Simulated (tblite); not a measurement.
# C18H46Ge23Sn: electronic excitations, NMR shifts

Computed with tblite 0.8.0 and PySCF 2.14.0 and routines of our own; the level stands in each step. Atoms count from 0.

## 1. The starting structure

88 atoms, charge 0, multiplicity 1; geometry from: force field, distance geometry or constructed start.

## 2. Relaxing the molecule with GFN1-xTB

The job: settings as JSON, then the geometry in Å.

```
{"job": {"kind": "relax", "xc": "GFN1-xTB", "basis": "xTB"}, "charge": 0, "multiplicity": 1}
C     -3.863900    -0.078700    -0.637600
C     -1.612300    -2.424100    -0.726800
C     -3.969300    -2.310700    -2.905200
C     -1.701100    -0.031300    -3.003400
Ge    -2.965300    -1.094800    -4.082500
Ge    -2.884100    -3.504000    -1.784800
Ge    -5.081300    -1.174000    -1.734900
C     -1.642500    -0.152200     1.647400
Ge    -2.709800    -1.269100     0.424900
C     -1.682300     2.304200    -0.662800
Ge    -2.758900     1.086300    -1.773600
C     -1.558500     4.630200     1.556000
Ge    -2.756500     3.581300     0.399400
Sn     0.731200     0.017400    -0.731700
C      3.095100    -2.277400    -0.813300
C      0.811600    -2.281900    -3.091000
Ge     1.923000    -3.406000    -1.921700
Ge    -0.675200    -1.464600    -2.137300
C      0.794900    -4.560300    -0.793000
Ge     4.088700    -1.092700     2.967000
Ge     1.729300    -1.171900     5.082900
C      0.635100    -0.075400     3.868600
C      2.909600    -2.303800     3.981100
C      0.715700    -2.431000     1.607600
C      2.997700    -0.033100     1.701300
Ge     2.130200    -1.462100     0.676600
Ge     1.782900    -3.501200     2.880100
Ge    -0.378300    -3.500400     0.378900
Ge    -0.424700    -1.266600     2.710500
C      0.696800     4.498300    -0.692300
C      3.040500     2.298800    -0.625000
C      0.622000     2.299500    -3.036700
Ge     2.155400     1.462500    -2.158300
Ge    -0.482000     1.055600    -4.086700
Ge    -0.474800     3.368500    -1.807200
Ge     4.090900     1.059100     0.481200
Ge    -0.395400     5.723100     0.390500
C      0.665300     2.307500     1.676900
Ge     1.805000     3.362800     0.475900
Ge     1.766700     1.090900     2.758000
Ge    -0.752400     1.326800     0.756100
Ge    -0.388500     3.575000     2.756800
H     -4.445900     0.534700     0.025200
H     -4.619900    -2.913300    -3.515800
H     -3.924200    -0.161000    -4.797600
H     -2.199600    -1.897300    -5.116200
H     -3.775500    -4.289400    -0.850900
H     -2.114300    -4.466300    -2.658000
H     -5.938800    -2.044600    -0.838900
H     -5.971700    -0.283800    -2.566100
H     -2.345800     0.268700     2.348000
H     -3.600300    -2.158700     1.263800
H     -3.689400     1.935900    -2.615500
H     -2.160800     5.287500     2.154400
H     -3.502100     4.506700    -0.536600
H     -3.750600     2.824200     1.243700
H      3.541000    -1.525600    -1.434400
H      3.907600    -2.877800    -0.440100
H      1.432600    -1.520600    -3.530400
H      0.438500    -2.883300    -3.905900
H      2.789100    -4.292300    -2.791400
H      0.198100    -5.195500    -1.423200
H      1.423000    -5.194500    -0.193400
H      4.799800    -0.159200     3.921600
H      5.118500    -1.895600     2.199700
H      0.834200    -2.043200     5.941700
H      2.570500    -0.281400     5.972400
H     -0.026300     0.532000     4.456700
H      3.510000    -2.918100     4.617500
H      0.847600    -4.292900     3.783800
H      2.659300    -4.472900     2.117300
H     -1.209200    -4.465600     1.210000
H     -1.262200    -2.161300     3.611100
H      1.337300     5.078400    -1.335400
H      3.753900     2.999300    -1.033600
H      1.037200     2.997400    -3.749800
H      2.771500     0.239500    -2.772900
H     -1.302500     1.859500    -5.077500
H      0.427900     0.133100    -4.879900
H     -1.342700     4.282700    -2.642300
H      4.874900     0.135900    -0.428300
H      5.078700     1.854900     1.305100
H     -1.239900     6.597400    -0.497600
H      0.499100     6.597700     1.241100
H      2.636400     4.293500     1.341800
H      2.612500     1.942500     3.690800
H     -1.241800     2.819400     3.750400
H      0.533500     4.510000     3.501700
```

Command:

```sh
$ OMP_NUM_THREADS=8 python large_run.py task.json out
```

One launch serves the whole session: the jobs run in the order shown.

**Question.** How long does this first job take on 8 threads of AMD EPYC 7R43, shared host, and how much memory does it need?

About 2.3 min, with a peak of 0.16 GiB.
